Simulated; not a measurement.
# H on a two-dimensional sheet of AlP of the honeycomb type: a line through an energy map

How does the energy of H on a two-dimensional sheet of AlP of the honeycomb type (2 atoms of substrate and one adsorbate in a 1 × 1 cell) vary with height of H3 above the plane of Al1, at position of H3 along the long diagonal of the hexagonal surface cell, from above Al1 = 5.29 Å?

Program: an electronic-structure code. Level of theory: DFT PBE+D3(BJ), scalar-relativistic, plane waves, PAW. These are calculated values, not measurements.

18 further runs of the same task are left out: 18 set aside as unsound or not needed.

## (1) The structure to begin with

Symmetry: Cm, No. 8, monoclinic system. Conventional cell: a = 6.801 Å, b = 3.926 Å, c = 17.009 Å, α = 90.00°, β = 90.00°, γ = 90.00°. Al (site symmetry m) has 1 H at 1.54 Å as nearest neighbours. Around P (site symmetry m) lie 2 H at 2.02 Å and 3 Al at 2.27 Å. H (site symmetry m) is surrounded by 1 Al at 1.54 Å.

Structure file:

```cif
data_structure
_symmetry_space_group_name_H-M 'P 1'
_symmetry_Int_Tables_number 1
_cell_length_a 3.9263
_cell_length_b 3.9263
_cell_length_c 17.0088
_cell_angle_alpha 90.000
_cell_angle_beta 90.000
_cell_angle_gamma 120.000
_cell_volume 227.08
loop_
_atom_site_label
_atom_site_type_symbol
_atom_site_fract_x
_atom_site_fract_y
_atom_site_fract_z
_atom_site_occupancy
Al1 Al 0.33333 0.66667 0.23569 1
P1 P 0.66667 0.33333 0.23517 1
H1 H 0.11111 0.88889 0.21805 1
```

This is the geometry of the first run shown, built on a cell relaxed beforehand with the same method.

## (2) Plan of the line

Atoms count from 1 in the order of the input.

H is moved along a line over the surface and along the normal, above a rigid substrate.

First coordinate, position of H3 along the long diagonal of the hexagonal surface cell, from above Al1: 9 values from 0.00 to 6.04 Å, periodic. Second coordinate, height of H3 above the plane of Al1: 8 values from −0.30 to 3.27 Å.

Nothing else is relaxed. Points are written as (first, second).

## (3) The run at (5.29 Å, −0.30 Å)

The cell repeats along c, and a dipole correction in the vacuum removes the field between the copies.

input.yaml

```yaml
crystal:
  lattice:
    - [3.9263056458, 0.0, 0.0]
    - [-1.9631528229, 3.4002804323, 0.0]
    - [0.0, 0.0, 17.0087508995]
  atoms:
    - { symbol: Al, position: [0.3333333333, 0.6666666667, 0.2356875542] }
    - { symbol: P, position: [0.6666666667, 0.3333333333, 0.2351730602] }
    - { symbol: H, position: [1.1111111111, -0.1111111111, 0.2180495747], spin: 1.0 }
basis:
  ecutwfc: 420
kpoints:
  mp_grid: { grid: [9, 9, 1] }
hamiltonian:
  xc: pbe
  pseudopotentials: { kind: paw, paw: { folder: soft_1 } }
  dispersion: d3bj
scf:
  occupations: { method: gaussian, width: 0.05 }
output:
  forces: true
  eigenvalues: true
  populations: true
magnetization:
  spin_polarized: true
efield:
  axis: 3
  dipole_correction: true
  ramp_width: 0.04
```

Run with:

```bash
$ dft run input.yaml --threads 1 --pin off --max-ram 3072MiB --backend cpu --events-out ev --progress --plain --runs-dir out
```

Log, shortened:

```text
Warning: RAYON_NUM_THREADS=1 ignored (pool sized by the plan → 1); use --threads N
[...]
Pseudopotentials: kind: paw
Pseudopotential: Al, paw, valence charge 3, recommended cutoff 420 eV (normal), <dir>
Pseudopotential: P, paw, valence charge 5, recommended cutoff 420 eV (normal), <dir>
Pseudopotential: H, paw, valence charge 1, recommended cutoff 420 eV (normal), <dir>
Functional definition: PBE
[...]
Crystal: 3 atoms, lattice volume = 227.076 Å³
Basis set: ecut = 420 eV, 4497 PW (Γ), exchange–correlation on 54×54×240 points (8 copies of the dense FFT grid, shifted against one another)
Bands: 9, of which v1, the nominal top of the filled ones, is band 5 counted from 1 (4 counted from 0)
Symmetry: 2 space group operations
k-points: 25 of 81 (time reversal used)
[...]
Starting moments: Σ|m| = 1 μB on 1 of 3 sites
[...]
SCF iter   1: F=—  HF=-1307.721056 eV  |F-HF|=—  |Δ(HF+E_count)|=         —  Δρ=1.78e-2 (↑1.17e-2 ↓1.78e-2)  dr2=2.32e0  dr2_m=1.51e-1  M=0.333 μB ∫|m|=0.366 μB  β_m=0.30  ethr=3.10e-3  p=0.000 e·Å  D=1.32e-6 V/Å  ΔV_dip=-0.00 eV  dr2_dipole=8.66e-4  V_vac-E_F(+/−)=6.29/6.29 eV  [...]
spin-set hold released at iteration 8 (site moments contracting): the magnetisation degrees of freedom join the quasi-Newton model from the next iteration; the mixer history was flushed
[...]
density mixer auto → broyden: no gap read (density of states about μ 0.62 of a free-electron gas's, 8 screened modes)
[...]
this state was not tested for a lower state beside it, because the mixer in use, unlike msr1, does not test its closes by its own steps (another_mixer; see scf.mixing.algorithm and scf.lower_state_search)
SCF converged after 19 iterations
Magnetization: 0.1045 μB (4.5523 up, 4.4477 down)
Absolute magnetization: 0.1063 μB (∫|ρ↑−ρ↓|, with the PAW one-centre terms)
Spin contamination: 0.0001 ħ² per cell (⟨S²⟩ above its minimum at these occupations)
Per-site moments (μB) at R_I (Å): [(0.0021801614440253273, 0.6355490569857533), (0.017215684367538082, 0.8333658428821413), (0.02302280330241366, 0.6355490569857533)]
Free energy (F): -1307.560054 eV
[...]
E sigma→0 (E₀):  -1307.558681 eV
Entropy (-TS):   -0.002744 eV (-0.915 meV/atom)
Fermi energy:    -1.881062 eV
Dipole field:    D = -0.001204 V/Å  (p = -0.001510 e·Å, saw-weighted, corrected)
Work function:   Φ+ = 3.8274 eV   Φ− = 3.8069 eV
Levels:          The Fermi level and band energies are counted from a zero that moves with the ramp; work functions are not
[...]
--- Forces (eV/Å), atoms counted from 1 ---
  atom   1  Al     1.67084557    -0.96466314     0.41008767
  atom   2  P      0.00870932    -0.00502833    -0.21849544
  atom   3  H     -1.67955302     0.96969039    -0.19159304
[...]
--- Band table (eV; the first three rows and the last of 50) ---
  k-point 0 ↑: bands = ["-14.8555", "-5.8780", "-4.7993", "-4.5718", "-4.1684", "-0.7309", "0.9348", "0.9978", "1.6588"]
[...]
--- Löwdin populations: 3 sites ---
  site symbol       q [e]    m [muB]
     0     Al      2.4600     0.0218
     1      P      5.3264     0.0367
     2      H      1.0586     0.0377
  spilling = 0.017225 (of n_electrons = 9.000000)
```

It took 49 s on 1 thread of Arm Neoverse N1, shared host; peak memory 0.43 GiB.

From the log: work function 3.83 eV (top face), 3.81 eV (bottom face).

## (4) The run at (5.29 Å, 0.19 Å)

input.yaml: that of step 3 with these lines changed.

```diff
@@ -8,3 +8,3 @@
     - { symbol: P, position: [0.6666666667, 0.3333333333, 0.2351730602] }
-    - { symbol: H, position: [1.1111111111, -0.1111111111, 0.2180495747], spin: 1.0 }
+    - { symbol: H, position: [1.1111111111, -0.1111111111, 0.2468582746], spin: 1.0 }
 basis:
```

Run with:

```bash
$ dft run input.yaml --threads 1 --pin off --max-ram 3072MiB --backend cpu --events-out ev --progress --plain --runs-dir out
```

Log, shortened:

```text
[...]
WARN: the starting moments were not kept: the SCF closed with an absolute magnetisation of 8.9e-5 μB, where they sum to 1 μB in size (1 site). That is at most 0.1 of that sum. Measured as dr2_m measures the in/out step, that magnetisation stands 1.7e-9 eV from none, at or under the [...]
this state was not tested for a lower state beside it, because the mixer in use, unlike msr1, does not test its closes by its own steps (another_mixer; see scf.mixing.algorithm and scf.lower_state_search)
SCF converged after 23 iterations
Magnetization: -0.0001 μB (4.5000 up, 4.5000 down)
Absolute magnetization: 0.0001 μB (∫|ρ↑−ρ↓|, with the PAW one-centre terms)
Spin contamination: 0.0000 ħ² per cell (⟨S²⟩ above its minimum at these occupations)
Per-site moments (μB) at R_I (Å): [(-1.605785411315234e-6, 0.6282922743713062), (-1.5656631280750405e-5, 0.8287257967820177), (-1.9988032895939904e-5, 0.6282922743713062)]
Free energy (F): -1307.538795 eV
[...]
E sigma→0 (E₀):  -1307.537639 eV
Entropy (-TS):   -0.002310 eV (-0.770 meV/atom)
Fermi energy:    -1.917000 eV
Dipole field:    D = 0.002860 V/Å  (p = 0.003590 e·Å, saw-weighted, corrected)
Work function:   Φ+ = 3.8302 eV   Φ− = 3.8788 eV
Levels:          The Fermi level and band energies are counted from a zero that moves with the ramp; work functions are not
[...]
--- Forces (eV/Å), atoms counted from 1 ---
  atom   1  Al     1.92712862    -1.11262823    -0.28852838
  atom   2  P      0.01562462    -0.00902088     0.15289090
  atom   3  H     -1.94275386     1.12164947     0.13563684
[...]
--- Band table (eV; the first three rows and the last of 50) ---
  k-point 0 ↑: bands = ["-14.8744", "-5.6934", "-4.8019", "-4.6851", "-4.2548", "-0.7401", "0.9412", "1.0079", "1.6640"]
[...]
--- Löwdin populations: 3 sites ---
  site symbol       q [e]    m [muB]
     0     Al      2.4582    -0.0000
     1      P      5.3259    -0.0000
     2      H      1.0606    -0.0000
  spilling = 0.017250 (of n_electrons = 9.000000)
```

Wall time 51 s (1 thread of Arm Neoverse N1, shared host); peak memory 0.43 GiB.

This gives work function 3.83 eV (top face), 3.88 eV (bottom face).

## (5) The run at (5.29 Å, 0.69 Å)

input.yaml: that of step 4 with these lines changed.

```diff
@@ -8,3 +8,3 @@
     - { symbol: P, position: [0.6666666667, 0.3333333333, 0.2351730602] }
-    - { symbol: H, position: [1.1111111111, -0.1111111111, 0.2468582746], spin: 1.0 }
+    - { symbol: H, position: [1.1111111111, -0.1111111111, 0.2762549071], spin: 1.0 }
 basis:
```

Run with:

```bash
$ dft run input.yaml --threads 1 --pin off --max-ram 3072MiB --backend cpu --events-out ev --progress --plain --runs-dir out
```

Log, shortened:

```text
Warning: RAYON_NUM_THREADS=1 ignored (pool sized by the plan → 1); use --threads N
[...]
[... 5 set-up lines as earlier in the session ...]
[...]
Crystal: 3 atoms, lattice volume = 227.076 Å³
Basis set: ecut = 420 eV, 4497 PW (Γ), exchange–correlation on 54×54×240 points (8 copies of the dense FFT grid, shifted against one another)
Bands: 9, of which v1, the nominal top of the filled ones, is band 5 counted from 1 (4 counted from 0)
[... 1 set-up line as earlier in the session ...]
k-points: 25 of 81 (time reversal used)
[...]
Starting moments: Σ|m| = 1 μB on 1 of 3 sites
[...]
WARN: the starting moments were not kept: the SCF closed with an absolute magnetisation of 1.1e-5 μB, where they sum to 1 μB in size (1 site). That is at most 0.1 of that sum. Measured as dr2_m measures the in/out step, that magnetisation stands 1.9e-11 eV from none, at or under the [...]
Per-site moments (μB) at R_I (Å): [(-4.1776492846015603e-7, 0.6852882109175995), (-7.013590985102794e-7, 0.8735812593085295), (-2.1165738218156216e-6, 0.6852882109175995)]
Free energy (F): -1307.686130 eV
[...]
E sigma→0 (E₀):  -1307.685204 eV
Entropy (-TS):   -0.001851 eV (-0.617 meV/atom)
Fermi energy:    -2.168133 eV
Dipole field:    D = 0.010285 V/Å  (p = 0.012907 e·Å, saw-weighted, corrected)
Work function:   Φ+ = 4.0403 eV   Φ− = 4.2152 eV
Levels:          The Fermi level and band energies are counted from a zero that moves with the ramp; work functions are not
[...]
--- Forces (eV/Å), atoms counted from 1 ---
  atom   1  Al     0.28231394    -0.16299403    -0.44494031
  atom   2  P      0.06334749    -0.03657369     0.08331150
  atom   3  H     -0.34566088     0.19956740     0.36163019
[...]
--- Band table (eV; the first three rows and the last of 50) ---
  k-point 0 ↑: bands = ["-14.6957", "-6.4943", "-4.7013", "-4.5388", "-3.3430", "-0.5924", "0.9213", "0.9275", "1.6486"]
[...]
--- Löwdin populations: 3 sites ---
  site symbol       q [e]    m [muB]
     0     Al      2.5064    -0.0000
     1      P      5.2951    -0.0000
     2      H      1.0537    -0.0000
  spilling = 0.016092 (of n_electrons = 9.000000)
```

It took 56 s on 1 thread of Arm Neoverse N1, shared host; peak memory 0.44 GiB.

From the log: work function 4.04 eV (top face), 4.22 eV (bottom face); dipole along +c 0.013 e·Å per cell.

## (6) The run at (5.29 Å, 1.67 Å)

input.yaml: that of step 5 with these lines changed.

```diff
@@ -8,3 +8,3 @@
     - { symbol: P, position: [0.6666666667, 0.3333333333, 0.2351730602] }
-    - { symbol: H, position: [1.1111111111, -0.1111111111, 0.2762549071], spin: 1.0 }
+    - { symbol: H, position: [1.1111111111, -0.1111111111, 0.3338723069], spin: 1.0 }
 basis:
```

Run with:

```bash
$ dft run input.yaml --threads 1 --pin off --max-ram 3072MiB --backend cpu --events-out ev --progress --plain --runs-dir out
```

Log, shortened:

```text
Warning: RAYON_NUM_THREADS=1 ignored (pool sized by the plan → 1); use --threads N
[...]
[... 5 set-up lines as earlier in the session ...]
[...]
Crystal: 3 atoms, lattice volume = 227.076 Å³
Basis set: ecut = 420 eV, 4497 PW (Γ), exchange–correlation on 54×54×240 points (8 copies of the dense FFT grid, shifted against one another)
Bands: 9, of which v1, the nominal top of the filled ones, is band 5 counted from 1 (4 counted from 0)
[... 1 set-up line as earlier in the session ...]
k-points: 25 of 81 (time reversal used)
[...]
Starting moments: Σ|m| = 1 μB on 1 of 3 sites
[...]
Free energy (F): -1307.568633 eV
[...]
E sigma→0 (E₀):  -1307.567464 eV
Entropy (-TS):   -0.002338 eV (-0.779 meV/atom)
Fermi energy:    -3.010119 eV
Dipole field:    D = -0.048535 V/Å  (p = -0.060906 e·Å, saw-weighted, corrected)
Work function:   Φ+ = 5.4295 eV   Φ− = 4.6040 eV
Levels:          The Fermi level and band energies are counted from a zero that moves with the ramp; work functions are not
[...]
--- Forces (eV/Å), atoms counted from 1 ---
  atom   1  Al    -0.47177889     0.27238167     0.65603124
  atom   2  P      0.08469441    -0.04889834    -0.23973774
  atom   3  H      0.38709157    -0.22348742    -0.41635404
[...]
--- Band table (eV; the first three rows and the last of 50) ---
  k-point 0 ↑: bands = ["-14.5705", "-7.0797", "-4.7929", "-4.7890", "-3.4964", "-0.6228", "0.6088", "0.8063", "1.0282"]
[...]
--- Löwdin populations: 3 sites ---
  site symbol       q [e]    m [muB]
     0     Al      2.4828     0.0272
     1      P      5.3508     0.2851
     2      H      1.0557     0.5764
  spilling = 0.012307 (of n_electrons = 9.000000)
```

It took 45 s on 1 thread of Arm Neoverse N1, shared host; peak memory 0.42 GiB.

This gives work function 5.43 eV (top face), 4.60 eV (bottom face); dipole along +c -0.061 e·Å per cell.

## (7) Grid point (5.29 Å, 2.07 Å)

input.yaml: that of step 6 with these lines changed.

```diff
@@ -8,3 +8,3 @@
     - { symbol: P, position: [0.6666666667, 0.3333333333, 0.2351730602] }
-    - { symbol: H, position: [1.1111111111, -0.1111111111, 0.3338723069], spin: 1.0 }
+    - { symbol: H, position: [1.1111111111, -0.1111111111, 0.3573896129], spin: 1.0 }
 basis:
@@ -23,2 +23,6 @@
   populations: true
+  write_density: true
+  write_potential: true
+  elf: true
+  volumetric_format: npy
 magnetization:
```

Run with:

```bash
$ dft run input.yaml --threads 1 --pin off --max-ram 3072MiB --backend cpu --events-out ev --progress --plain --runs-dir out
```

Log, shortened:

```text
[...]
WARN: The output density's exchange-correlation potential varies sharply where the density is thin. Do not read a vacuum level from v_tot or v_xc, or from such a field of the output density. On a cell that repeats whose density bears no net charge and no dipole along the vacuum's axis use [...]
this state was not tested for a lower state beside it, because the mixer in use, unlike msr1, does not test its closes by its own steps (another_mixer; see scf.mixing.algorithm and scf.lower_state_search)
SCF converged after 15 iterations
Magnetization: 1.0000 μB (5.0000 up, 4.0000 down)
Absolute magnetization: 1.0399 μB (∫|ρ↑−ρ↓|, with the PAW one-centre terms)
Spin contamination: 0.0068 ħ² per cell (⟨S²⟩ above its minimum at these occupations)
Per-site moments (μB) at R_I (Å): [(0.005992821987525759, 0.935084086245019), (0.09995453395755007, 0.935084086245019), (0.6538861541632468, 1.057218547540426)]
Free energy (F): -1307.446029 eV
[...]
E sigma→0 (E₀):  -1307.446029 eV
Fermi energy:    -2.901163 eV
Dipole field:    D = -0.038986 V/Å  (p = -0.048924 e·Å, saw-weighted, corrected)
Work function:   Φ+ = 5.2472 eV   Φ− = 4.5841 eV
Levels:          The Fermi level and band energies are counted from a zero that moves with the ramp; work functions are not
[...]
--- Forces (eV/Å), atoms counted from 1 ---
  atom   1  Al    -0.19259093     0.11119242     0.39618065
  atom   2  P      0.03336041    -0.01926064    -0.14004959
  atom   3  H      0.15923774    -0.09193595    -0.25618846
[...]
--- Band table (eV; the first three rows and the last of 50) ---
  k-point 0 ↑: bands = ["-14.3945", "-6.9249", "-4.6769", "-4.6745", "-3.9985", "-0.8522", "0.7852", "0.8862", "1.0541"]
[...]
--- Löwdin populations: 3 sites ---
  site symbol       q [e]    m [muB]
     0     Al      2.4688    -0.0001
     1      P      5.4129     0.1891
     2      H      1.0231     0.8005
  spilling = 0.010579 (of n_electrons = 9.000000)
```

Wall time 36 s (1 thread of Arm Neoverse N1, shared host); peak memory 0.43 GiB.

Read from this run: gap on the mesh 0.77 eV; ionisation potential 5.63 eV (top face), 4.97 eV (bottom face); electron affinity 4.86 eV (top face), 4.20 eV (bottom face); dipole along +c -0.049 e·Å per cell.

Plane-averaged electrostatic potential energy of an electron across the slab, counted from the valence-band top:

(z (Å), V (eV)): (0.00, 4.97), (0.28, 4.96), (0.57, 4.96), (0.85, 4.95), (1.13, 4.94), (1.42, 4.91), (1.70, 4.84), (1.98, 4.70), (2.27, 4.41), (2.55, 3.78), (2.83, 2.49), (3.12, -0.21), (3.40, -5.02), (3.69, -8.63), (3.97, -9.44), (4.25, -8.97), (4.54, -6.10), (4.82, -1.21), (5.10, 2.09), (5.39, 3.54), (5.67, 3.87), (5.95, 3.20), (6.24, 3.50), (6.52, 4.68), (6.80, 5.20), (7.09, 5.44), (7.37, 5.55), (7.65, 5.59), (7.94, 5.61), (8.22, 5.62), (8.50, 5.63), (8.79, 5.63), (9.07, 5.63), (9.35, 5.63), (9.64, 5.63), (9.92, 5.63), (10.21, 5.63), (10.49, 5.63), (10.77, 5.63), (11.06, 5.63), (11.34, 5.63), (11.62, 5.63), (11.91, 5.63)

Per atom:

```
atom  moment in the atom's sphere (μB)  Löwdin electrons
 Al1                              0.01              2.47
  P2                              0.10              5.41
  H3                              0.65              1.02
```

Axes a, b and c in the maps are those of this run's conventional cell (a, b, c = 6.801, 3.926, 17.009 Å).

Density in a lattice plane of the grid's cell (edges 6.80 and 17.01 Å, at 0.000 of the third edge), which holds Al and P and H.

Values in e/Å³, 12 rows by 6 columns:
```
0.00 0.00 0.00 0.00 0.00 0.00
0.00 0.00 0.00 0.00 0.00 0.00
0.00 0.00 0.00 0.00 0.00 0.00
0.00 0.00 0.00 0.00 0.00 0.00
0.00 0.00 0.00 0.00 0.00 0.00
0.00 0.00 0.00 0.00 0.00 0.00
0.02 0.04 0.00 0.00 0.00 0.00
0.09 0.32 0.03 0.03 0.06 0.02
0.03 0.13 0.06 0.53 0.25 0.28
0.01 0.05 0.08 0.12 0.26 0.08
0.00 0.00 0.00 0.00 0.00 0.00
0.00 0.00 0.00 0.00 0.00 0.00
```
Columns run along the first of these edges and rows up along the second, over one cell in 6 and 12 even steps from the bottom left corner. Atoms in the plane (fractional): Al at (0.33, 0.24), P at (0.67, 0.24), H at (0.11, 0.36).

ELF in the same plane.

Values, 12 rows by 6 columns:
```
0.00 0.00 0.00 0.00 0.00 0.00
0.00 0.00 0.00 0.00 0.00 0.00
0.00 0.00 0.00 0.00 0.00 0.00
0.00 0.00 0.00 0.00 0.00 0.00
0.00 0.00 0.00 0.00 0.00 0.00
0.11 0.40 0.00 0.00 0.00 0.00
0.99 1.00 0.12 0.00 0.00 0.00
0.92 0.98 0.14 0.25 0.45 0.12
0.02 0.23 0.21 0.94 0.04 0.64
0.01 0.18 0.29 0.73 0.83 0.48
0.00 0.01 0.02 0.06 0.24 0.05
0.00 0.00 0.00 0.00 0.00 0.00
```
Columns run along the first of these edges and rows up along the second, over one cell in 6 and 12 even steps from the bottom left corner. Atoms in the plane (fractional): Al at (0.33, 0.24), P at (0.67, 0.24), H at (0.11, 0.36).

Both are smooth fields of the valence electrons: close to the nuclei they are not physical.

Spin density (up less down) in a lattice plane of the grid's cell (edges 6.80 and 17.01 Å, at 0.000 of the third edge), which holds Al and P and H.

Values in e/Å³, 12 rows by 6 columns:
```
0.00 0.00 0.00 0.00 0.00 0.00
0.00 0.00 0.00 0.00 0.00 0.00
0.00 0.00 0.00 0.00 0.00 0.00
0.00 0.00 0.00 0.00 0.00 0.00
0.00 0.00 0.00 0.00 0.00 0.00
0.00 0.00 0.00 0.00 0.00 0.00
0.02 0.03 0.00 0.00 0.00 0.00
0.07 0.22 0.00 0.00 0.00 0.00
0.00 0.00 0.00 0.01 0.03 0.01
0.00 0.00 0.00 0.00 0.03 0.00
0.00 0.00 0.00 0.00 0.00 0.00
0.00 0.00 0.00 0.00 0.00 0.00
```
Columns run along the first of these edges and rows up along the second, over one cell in 6 and 12 even steps from the bottom left corner. Atoms in the plane (fractional): Al at (0.33, 0.24), P at (0.67, 0.24), H at (0.11, 0.36).

The highest ELF values outside the cores: 1.00 beside H, off the lines to its neighbours, 1.1 Å from H; 1.00 at H; 0.94 on the P–Al line, 1.1 Å from P.

(Part 1 of 2 ends here.)
